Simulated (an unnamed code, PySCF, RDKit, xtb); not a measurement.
# VN3H5Cl: which of the isomers drawn lies lowest?

Which of a sample of isomers of VN3H5Cl is the most stable in the gas at 298.15 K, and what are its properties? The sample is small against all isomers, and the most stable one of this formula need not be in it. One structure proposed beforehand is put among the starts (marked given), to see whether the search confirms or beats it.

The funnel: GFN2-xTB relaxations, single points with a density functional, relaxations at PBE0-D4/def2-SVP, harmonic vibrations (at GFN2-xTB), and a last energy at a higher level. All values are calculated.

1 further run of the same task is left out (set aside as unsound or not needed).

## Step 1: Drawing up candidates

Isomers were drawn by moving bonds and hydrogen atoms under normal valences; this is a sample, not all of them. O–O, O–halogen and N–halogen bonds and N–N–N chains are not drawn. That gives 1 candidate.

```
label                      SMILES     spin
 c394  [NH]=[V]([NH2])([NH2])[Cl]  singlet
```

Candidates are built by distance geometry, with a force field where one applies, in up to four conformers (letters a to d). 6 more come from a given structure, shaken or with two atoms exchanged.

## Step 2: First filter: tight binding

All 8 starts are relaxed the same way. One of them, c112 (given structure with two atoms exchanged), in full:

Contents of start.xyz:

```xyz
10
c112
Cl    -1.766200     0.484200    -0.665800
N      0.944100     0.150700    -2.697500
N     -0.036000    -1.986600     0.021600
N      1.026900     1.145100     0.768000
V     -0.064700    -0.034700    -0.577500
H     -2.135400     1.335300    -0.102600
H     -0.182400    -1.984600     1.063300
H      1.024700    -2.288100    -0.077700
H      0.772000     2.144400     0.548300
H      0.500200     0.983300     1.722800
```

Started as:

```
$ xtb start.xyz --gfn 2 --opt
```

What it wrote (excerpt; [...] marks lines left out):

```text
* xtb version 6.7.1
[...]
          :  # basis functions                  37          :
[...]
          :  # electrons                        32          :
[...]
          :  Hamiltonian                  GFN2-xTB          :
[...]
          :  net charge                          0          :
          :  unpaired electrons                  0          :
[...]
   *** convergence criteria satisfied after 83 iterations ***
[...]
   *** GEOMETRY OPTIMIZATION CONVERGED AFTER 39 ITERATIONS ***
[...]
   *** convergence criteria satisfied after 3 iterations ***
[...]
         ::                     SUMMARY                     ::
         :::::::::::::::::::::::::::::::::::::::::::::::::::::
         :: total energy             -17.716976464420 Eh    ::
         :: gradient norm              0.000768245239 Eh/a0 ::
         :: HOMO-LUMO gap              2.074150709976 eV    ::
         ::.................................................::
         :: SCC energy               -17.859004673149 Eh    ::
         :: -> isotropic ES            0.061887074345 Eh    ::
         :: -> anisotropic ES          0.008466542185 Eh    ::
         :: -> anisotropic XC         -0.019542509440 Eh    ::
         :: -> dispersion             -0.006032069977 Eh    ::
         :: repulsion energy           0.142028208729 Eh    ::
         :: add. restraining           0.000000000000 Eh    ::
         :: total charge              -0.000000000000 e     ::
         :::::::::::::::::::::::::::::::::::::::::::::::::::::
[...]
        16        2.0000           -0.3195901              -8.6965 (HOMO)
        17                         -0.2433664              -6.6223 (LUMO)
[...]
     #   Z          covCN         q      C6AA      α(0)
     1  17          1.610    -0.054   100.875    15.366
     2   7          0.788    -0.345    29.651     7.945
     3   7          2.507    -0.399    30.384     8.186
     4   7          2.507    -0.399    30.396     8.188
     5  23          3.178     0.281   128.511    21.420
     6   1          0.844     0.312     0.681     1.293
     7   1          0.880     0.138     1.481     1.905
     8   1          0.864     0.164     1.308     1.791
     9   1          0.864     0.164     1.310     1.792
    10   1          0.880     0.138     1.482     1.906
[...]
     #   Z sym  total        # sym  WBO       # sym  WBO       # sym  WBO
 ---------------------------------------------------------------------------
     1  17      1.364 --     6      0.872     5      0.438
     2   7      3.255 --     5      3.110
     3   7      3.250 --     5      1.269     8      0.928     7      0.919
     4   7      3.249 --     5      1.268     9      0.928    10      0.920
     5  23      6.308 --     2      3.110     3      1.269     4      1.268
                             1      0.438
     6   1      0.903 --     1      0.872
     7   1      0.981 --     3      0.919
     8   1      0.973 --     3      0.928
     9   1      0.973 --     4      0.928
    10   1      0.981 --     4      0.920
 ---------------------------------------------------------------------------
[...]
molecular dipole:
                 x           y           z       tot (Debye)
 q only:       -1.940       0.246       1.133
   full:       -2.573       0.158       2.281       8.750
molecular quadrupole (traceless):
[...]
          | TOTAL ENERGY              -17.716976464420 Eh   |
          | GRADIENT NORM               0.000768245239 Eh/α |
          | HOMO-LUMO GAP               2.074150709976 eV   |
           -------------------------------------------------
[...]
```

## Step 3: Distinct minima at GFN2-xTB

8 of the 8 relaxations converged; 3 ended on a minimum already found. 5 distinct structures remain:

```
label    start                 SMILES after     spin  energy (kcal/mol)           note
 c913  altered   [NH]=[V]([NH2])([NH2])[Cl]  singlet                0.0               
 c060  altered    [NH][N]([NH2])[VH2][Cl] ‡  triplet               10.7               
 c184  altered   [ClH].[NH][VH]1[N][NH2]1 ‡  singlet               52.0  loosely bound
 c646  altered  [N][V]([NH2])([NH2])[ClH] ‡  singlet               63.7               
 c112  altered  [N][V]([NH2])([NH2])[ClH] ‡  singlet               64.4
```

‡ marks the bonded skeleton alone, with all bonds drawn single: no Lewis structure was assigned that passes a check against the bond lengths.

GFN2-xTB has no spin polarisation, so it can't rank spin states and is rough for open shells.

## Step 4: Single points on the low minima

A choice of the minima (the low ones first, few conformers of a pattern, up to a cap) and the lowest that fell apart get a single point at r2SCAN-D4/def2-SVP on the tight-binding geometry, and one at HF/STO-3G for comparison. The lowest singlets are also tried as triplets at the same geometry (label ending in t). The first, c913:

Contents of input.yaml:

```yaml
crystal:
  periodic: [false, false, false]
  atoms:
    - {symbol: Cl, position_ang: [0.737512, 0.265024, -2.414675]}
    - {symbol: N, position_ang: [-1.546037, 0.415449, -0.405018]}
    - {symbol: "N", position_ang: [0.024870, -1.696709, -0.060617]}
    - {symbol: "N", position_ang: [0.822910, 1.004052, 0.641442]}
    - {symbol: V, position_ang: [-0.017744, -0.002778, -0.528275]}
    - {symbol: H, position_ang: [-2.522706, 0.705440, -0.419664]}
    - {symbol: H, position_ang: [-0.705237, -2.346331, 0.213960]}
    - {symbol: H, position_ang: [0.930263, -2.164090, -0.016542]}
    - {symbol: H, position_ang: [1.825549, 0.862097, 0.762399]}
    - {symbol: H, position_ang: [0.504242, 1.728067, 1.277660]}
basis:
  gaussian: {orbitals: def2-SVP}
hamiltonian: {xc: r2scan, dispersion: d4}
scf: {lower_state_search: "off"}
output: {orbitals: {seedname: orbitals}}
```

Started as:

```
$ dft run input.yaml --threads 2 --pin off --max-ram 5220MiB --events-out events.jsonl --progress --plain --runs-dir runs
```

What it wrote (excerpt; [...] marks lines left out):

```text
Warning: RAYON_NUM_THREADS=2 ignored (pool sized by the plan → 2); use --threads N
Functional definition: r2SCAN
  name "r2SCAN"
[...]
1383 factors; their error is unknown
[...]
mean field -42750.56870932 eV, -1571.0544226911 hartree, gradient 2.5e-6 eV, S^2 0.000000; 0 other end points of the search recorded, 0 dependent functions left out
reference -42750.56873358 eV, -1571.0544235826 hartree; 33, 33 occupied and 83, 83 virtual orbitals, 1383 factors
Total energy: -42750.63096875 eV, -1571.0567106831 hartree
Checks for a lower state left out: stability, starts, cluster_reference, orbital_swaps, neighbouring_geometries, increment
```

Wall time 4.5 s (2 threads of Arm Neoverse V1, shared host); peak memory 0.16 GiB.

Relative energies in kcal/mol, each column from its lowest structure that stays in one piece:

```
label                       SMILES     spin  GFN2-xTB  HF/STO-3G  r2SCAN-D4/def2-SVP
 c913   [NH]=[V]([NH2])([NH2])[Cl]  singlet       0.0        0.0                 0.0
 c646  [N][V]([NH2])([NH2])[ClH] ‡  singlet      63.7      145.7                59.4
c913t   [NH]=[V]([NH2])([NH2])[Cl]  triplet         –          –                86.8
 c060    [NH][N]([NH2])[VH2][Cl] ‡  triplet      10.7      148.6               120.0
 c184   [ClH].[NH][VH]1[N][NH2]1 ‡  singlet      52.0      196.8               133.8
c646t  [N][V]([NH2])([NH2])[ClH] ‡  triplet         –          –               134.0
c184t   [ClH].[NH][VH]1[N][NH2]1 ‡  triplet         –          –               172.1
```

‡ marks the bonded skeleton alone, with all bonds drawn single: no Lewis structure was assigned that passes a check against the bond lengths.

## Step 5: Relaxing the best candidates

3 candidates are relaxed at PBE0-D4/def2-SVP (chosen among the lowest in one piece, with other spins of them). The first, c913:

Contents of input.yaml:

```yaml
crystal:
  periodic: [false, false, false]
  atoms:
    - symbol: Cl
      position_ang: [0.737512, 0.265024, -2.414675]
    - symbol: N
      position_ang: [-1.546037, 0.415449, -0.405018]
    - symbol: "N"
      position_ang: [0.024870, -1.696709, -0.060617]
    - symbol: N
      position_ang: [0.822910, 1.004052, 0.641442]
    - symbol: V
      position_ang: [-0.017744, -0.002778, -0.528275]
    - symbol: H
      position_ang: [-2.522706, 0.705440, -0.419664]
    - symbol: H
      position_ang: [-0.705237, -2.346331, 0.213960]
    - symbol: H
      position_ang: [0.930263, -2.164090, -0.016542]
    - symbol: H
      position_ang: [1.825549, 0.862097, 0.762399]
    - symbol: H
      position_ang: [0.504242, 1.728067, 1.277660]
basis:
  gaussian:
    orbitals: def2-SVP
relax:
  f_tol: 0.006
hamiltonian:
  xc: {name: PBE0}
  dispersion: d4
scf:
  lower_state_search: off
```

Started as:

```
$ dft run input.yaml --threads 2 --pin off --max-ram 5220MiB --events-out events.jsonl --progress --plain --runs-dir runs
```

What it wrote (excerpt; [...] marks lines left out):

```text
Warning: RAYON_NUM_THREADS=2 ignored (pool sized by the plan → 2); use --threads N
[...]
Functional definition: PBE0
  name "PBE0"
[...]
1317 factors; integrals over basis functions are off by at most 3.8e-4 eV
[...]
mean field -42738.53017038 eV, -1570.6120145452 hartree, gradient 2.8e-6 eV, S^2 0.000000; 0 other end points of the search recorded, 0 dependent functions left out
[...]
reference -42738.53022451 eV, -1570.6120165344 hartree; 33, 33 occupied and 83, 83 virtual orbitals, 1317 factors
relax step   1: F+E_penalty+E_count = -42738.74774429 eV  Δ(F+E_penalty+E_count) = +0.000e0 eV  max|allowed force component| = 2.781e0 eV/Å  Δτ_max = 0.0000 Å  (20 SCF iters, accepted)
[...]
relax step   3: F+E_penalty+E_count = -42739.06298946 eV  Δ(F+E_penalty+E_count) = -1.293e-2 eV  max|allowed force component| = 2.231e-1 eV/Å  Δτ_max = 0.0173 Å  (24 SCF iters, accepted)
[...]
Atom 1 at    -1.567494     0.406639    -0.343214 Å, force     0.000348     0.000054    -0.001021 eV/Å
Atom 2 at     0.044210    -1.762148    -0.069236 Å, force    -0.001451    -0.001133    -0.001715 eV/Å
Atom 3 at     0.874268     1.044940     0.660194 Å, force    -0.000181     0.002027    -0.001206 eV/Å
Atom 4 at    -0.039481    -0.004535    -0.499611 Å, force     0.000799    -0.000543     0.002288 eV/Å
Atom 5 at    -2.522466     0.728509    -0.495530 Å, force    -0.000551     0.000229     0.000022 eV/Å
Atom 6 at    -0.724714    -2.360192     0.212361 Å, force    -0.000768     0.000531    -0.000144 eV/Å
Atom 7 at     0.937307    -2.243439     0.018863 Å, force     0.001965    -0.001336     0.000937 eV/Å
Atom 8 at     1.866824     0.899924     0.835788 Å, force     0.002183    -0.000291     0.001206 eV/Å
Atom 9 at     0.490646     1.749607     1.280255 Å, force    -0.001058    -0.000015    -0.000273 eV/Å
Dipole moment:    -0.104009    -0.154866     0.714188 e Å
Checks for a lower state left out: stability, starts, cluster_reference, orbital_swaps, neighbouring_geometries, increment
```

Wall time 36 s (2 threads of Arm Neoverse V1, shared host); peak memory 0.26 GiB.

Energy change by step (eV): 0.0000, -0.3023, -0.3152, -0.3219, -0.3261, -0.3251, -0.3279, -0.3286, -0.3288, -0.3288.

After the run. Bond lengths: Cl1–V5 2.200 Å, N2–V5 1.590 Å, N3–V5 1.811 Å, N4–V5 1.811 Å, N2–H6 1.019 Å, N3–H7 1.014 Å, N3–H8 1.018 Å, N4–H9 1.018 Å, N4–H10 1.014 Å. Some angles: Cl1–V5–N2 112.0°, Cl1–V5–N3 110.2°, Cl1–V5–N4 110.2°, N2–V5–N3 105.8°, N2–V5–N4 105.8°, N3–V5–N4 112.7°, V5–N2–H6 165.3°, V5–N3–H7 127.1°, V5–N3–H8 121.3°, V5–N4–H9 121.3°.

## Step 6: The relaxed candidates

```
label     spin  r2SCAN-D4/def2-SVP (kcal/mol)  PBE0-D4/def2-SVP, relaxed (kcal/mol)     time                  note
 c646  singlet                           59.4                                   0.0     89 s  same minimum as c913
 c913  singlet                            0.0                                   0.0     36 s                      
c913t  triplet                           86.8                                  38.0  4.8 min
```

c646: Bond lengths: Cl1–V5 2.200 Å, N2–V5 1.812 Å, N3–V5 1.812 Å, N4–V5 1.590 Å, N2–H6 1.014 Å, N3–H7 1.018 Å, N3–H8 1.014 Å, N4–H9 1.019 Å, N2–H10 1.018 Å. Some angles: Cl1–V5–N2 110.2°, Cl1–V5–N3 110.2°, Cl1–V5–N4 112.0°, N2–V5–N3 112.8°, N2–V5–N4 105.8°, N3–V5–N4 105.8°, V5–N2–H6 127.0°, V5–N2–H10 121.4°, V5–N3–H7 121.4°, V5–N3–H8 127.1°.

c913: Bond lengths: Cl1–V5 2.200 Å, N2–V5 1.590 Å, N3–V5 1.811 Å, N4–V5 1.811 Å, N2–H6 1.019 Å, N3–H7 1.014 Å, N3–H8 1.018 Å, N4–H9 1.018 Å, N4–H10 1.014 Å. Some angles: Cl1–V5–N2 112.0°, Cl1–V5–N3 110.2°, Cl1–V5–N4 110.2°, N2–V5–N3 105.8°, N2–V5–N4 105.8°, N3–V5–N4 112.7°, V5–N2–H6 165.3°, V5–N3–H7 127.1°, V5–N3–H8 121.3°, V5–N4–H9 121.3°.

c913t: Bond lengths: Cl1–V5 2.202 Å, N2–V5 1.814 Å, N3–V5 1.808 Å, N4–V5 1.820 Å, N2–H6 1.031 Å, N3–H7 1.018 Å, N3–H8 1.018 Å, N4–H9 1.019 Å, N4–H10 1.018 Å. Some angles: Cl1–V5–N2 112.2°, Cl1–V5–N3 114.7°, Cl1–V5–N4 108.6°, N2–V5–N3 111.6°, N2–V5–N4 99.8°, N3–V5–N4 108.7°, V5–N2–H6 119.3°, V5–N3–H7 122.8°, V5–N3–H8 126.0°, V5–N4–H9 124.7°.

## Step 7: Are they minima? Harmonic frequencies

The lowest few in one piece go on as finalists. In this search the thermal terms come from GFN2-xTB at its own nearest minimum. The first, c913:

Contents of start.xyz:

```xyz
10
c913
Cl     0.694523     0.310915    -2.549200
N     -1.567494     0.406639    -0.343214
N      0.044210    -1.762148    -0.069236
N      0.874268     1.044940     0.660194
V     -0.039481    -0.004535    -0.499611
H     -2.522466     0.728509    -0.495530
H     -0.724714    -2.360192     0.212361
H      0.937307    -2.243439     0.018863
H      1.866824     0.899924     0.835788
H      0.490646     1.749607     1.280255
```

Started as:

```
$ xtb start.xyz --gfn 2 --ohess tight
```

What it wrote (excerpt; [...] marks lines left out):

```text
* xtb version 6.7.1
[...]
          :  # basis functions                  37          :
[...]
          :  # electrons                        32          :
[...]
          :  Hamiltonian                  GFN2-xTB          :
[...]
          :  net charge                          0          :
          :  unpaired electrons                  0          :
[...]
   *** convergence criteria satisfied after 28 iterations ***
[...]
   *** GEOMETRY OPTIMIZATION CONVERGED AFTER 12 ITERATIONS ***
[...]
   *** convergence criteria satisfied after 3 iterations ***
[...]
         ::                     SUMMARY                     ::
         :::::::::::::::::::::::::::::::::::::::::::::::::::::
         :: total energy             -17.819547661555 Eh    ::
         :: gradient norm              0.000093308426 Eh/a0 ::
         :: HOMO-LUMO gap              2.939882695941 eV    ::
         ::.................................................::
         :: SCC energy               -17.981320045463 Eh    ::
         :: -> isotropic ES            0.042865256838 Eh    ::
         :: -> anisotropic ES          0.007565778812 Eh    ::
         :: -> anisotropic XC          0.002037768219 Eh    ::
         :: -> dispersion             -0.006165773594 Eh    ::
         :: repulsion energy           0.161772383908 Eh    ::
         :: add. restraining           0.000000000000 Eh    ::
         :: total charge              -0.000000000000 e     ::
         :::::::::::::::::::::::::::::::::::::::::::::::::::::
[...]
        16        2.0000           -0.3867511             -10.5240 (HOMO)
        17                         -0.2787134              -7.5842 (LUMO)
[...]
molecular dipole:
                 x           y           z       tot (Debye)
 q only:       -0.275      -0.250       1.273
   full:        0.607      -0.462       1.086       3.373
molecular quadrupole (traceless):
[...]
          | TOTAL ENERGY              -17.819547663032 Eh   |
          | TOTAL ENTHALPY            -17.748425978821 Eh   |
          | TOTAL FREE ENERGY         -17.790036510738 Eh   |
          | GRADIENT NORM               0.000094250549 Eh/α |
[...]
```

## Step 8: Zero-point energy and free-energy terms

As xtb prints them, at 298.15 K, with its own treatment of low modes:

```
label                      SMILES     spin  lowest mode (cm⁻¹)  zero-point (kcal/mol)  G − E (kcal/mol)
 c913  [NH]=[V]([NH2])([NH2])[Cl]  singlet                 144                   38.7              18.5
c913t  [NH]=[V]([NH2])([NH2])[Cl]  triplet                  92                   37.1              16.1
```

## Step 9: Energies at the top level

Single points at CCSD(T)/def2-SVP + MP2/def2-TZVPP - MP2/def2-SVP on the refined geometries decide the order.

c913, CCSD(T)/def2-SVP:

Contents of input.yaml:

```yaml
crystal:
  periodic: [false, false, false]
  atoms:
    - {symbol: Cl, position_ang: [0.694523, 0.310915, -2.549200]}
    - {symbol: N, position_ang: [-1.567494, 0.406639, -0.343214]}
    - {symbol: "N", position_ang: [0.044210, -1.762148, -0.069236]}
    - {symbol: N, position_ang: [0.874268, 1.044940, 0.660194]}
    - {symbol: V, position_ang: [-0.039481, -0.004535, -0.499611]}
    - {symbol: H, position_ang: [-2.522466, 0.728509, -0.495530]}
    - {symbol: H, position_ang: [-0.724714, -2.360192, 0.212361]}
    - {symbol: H, position_ang: [0.937307, -2.243439, 0.018863]}
    - {symbol: H, position_ang: [1.866824, 0.899924, 0.835788]}
    - {symbol: H, position_ang: [0.490646, 1.749607, 1.280255]}
basis:
  gaussian: {orbitals: def2-SVP}
correlation: {method: ccsd_t, frozen_orbitals: {Cl: 5, H: 0, "N": 1, V: 5}}
```

Started as:

```
$ dft run input.yaml --threads 2 --pin off --max-ram 5220MiB --events-out events.jsonl --progress --plain --runs-dir runs
```

What it wrote (excerpt; [...] marks lines left out):

```text
Warning: RAYON_NUM_THREADS=2 ignored (pool sized by the plan → 2); use --threads N
Functional definition: HF
  name "HF"
[...]
1201 factors; integrals over basis functions are off by at most 1.0e-3 eV
[...]
mean field -42672.66317002 eV, -1568.1914469283 hartree, gradient 2.7e-6 eV, S^2 0.000000; 0 other end points of the search recorded, 0 dependent functions left out; unrestricted orbitals would lower it
13 core orbitals not correlated: weight in the atoms' cores, before any rotation towards them, 1.000 or more for the frozen orbitals, at most 0.000 for the correlated occupied ones
reference -42672.66317002 eV, -1568.1914469283 hartree; 20, 20 occupied and 83, 83 virtual orbitals, 1201 factors
second order -31.70547981 eV of doubles, -0.00000000 eV of singles
cycle   1  -26.51950976 eV  change     5.2e0 eV  update   4.5e-1
[...]
cycle  14  -29.97916558 eV  change   -7.8e-6 eV  update   2.0e-5
perturbative correction -2.04172331 eV, -0.0750319477 hartree
Total energy: -42704.68405891 eV, -1569.3681928903 hartree
```

Run time: 29 s. Hardware: 2 threads of Arm Neoverse V1, shared host; peak memory 0.67 GiB.

## Step 10: c913 at MP2/def2-TZVPP

Contents of input.yaml:

```yaml
crystal:
  periodic: [false, false, false]
  atoms:
    - {symbol: Cl, position_ang: [0.694523, 0.310915, -2.549200]}
    - {symbol: "N", position_ang: [-1.567494, 0.406639, -0.343214]}
    - {symbol: N, position_ang: [0.044210, -1.762148, -0.069236]}
    - {symbol: "N", position_ang: [0.874268, 1.044940, 0.660194]}
    - {symbol: V, position_ang: [-0.039481, -0.004535, -0.499611]}
    - {symbol: H, position_ang: [-2.522466, 0.728509, -0.495530]}
    - {symbol: H, position_ang: [-0.724714, -2.360192, 0.212361]}
    - {symbol: H, position_ang: [0.937307, -2.243439, 0.018863]}
    - {symbol: H, position_ang: [1.866824, 0.899924, 0.835788]}
    - {symbol: H, position_ang: [0.490646, 1.749607, 1.280255]}
basis:
  gaussian: {orbitals: def2-TZVPP}
correlation: {method: mp2, frozen_orbitals: {Cl: 5, H: 0, "N": 1, V: 5}}
```

Started as:

```
$ dft run input.yaml --threads 2 --pin off --max-ram 5220MiB --events-out events.jsonl --progress --plain --runs-dir runs
```

What it wrote:

```text
Warning: RAYON_NUM_THREADS=2 ignored (pool sized by the plan → 2); use --threads N
[... 2 set-up lines as earlier in the session ...]
  exchange = exact_x
  correlation = 0
1670 factors; integrals over basis functions are off by at most 1.3e-3 eV
mean field evaluation 1: about -42673.4286 eV, gradient 8.5e1 eV
mean field evaluation 2: about -42673.6310 eV, gradient 8.5e1 eV
mean field evaluation 4: about -42685.7983 eV, gradient 1.7e1 eV
mean field evaluation 8: about -42686.4015 eV, gradient 1.6e0 eV
mean field evaluation 16: about -42686.4150 eV, gradient 6.4e-5 eV
mean field -42686.41497983 eV, -1568.6968166175 hartree, gradient 2.1e-6 eV, S^2 0.000000; 0 other end points of the search recorded, 0 dependent functions left out; unrestricted orbitals would lower it
13 core orbitals not correlated: weight in the atoms' cores, before any rotation towards them, 1.000 or more for the frozen orbitals, at most 0.000 for the correlated occupied ones
reference -42686.41497983 eV, -1568.6968166175 hartree; 20, 20 occupied and 236, 236 virtual orbitals, 1670 factors
second order -41.21409453 eV of doubles, -0.00000000 eV of singles
Total energy: -42727.62907436 eV, -1570.2114066556 hartree
```

Run time: 14 s. Hardware: 2 threads of Arm Neoverse V1, shared host; peak memory 0.75 GiB.

(Part 1 of 2 ends here.)
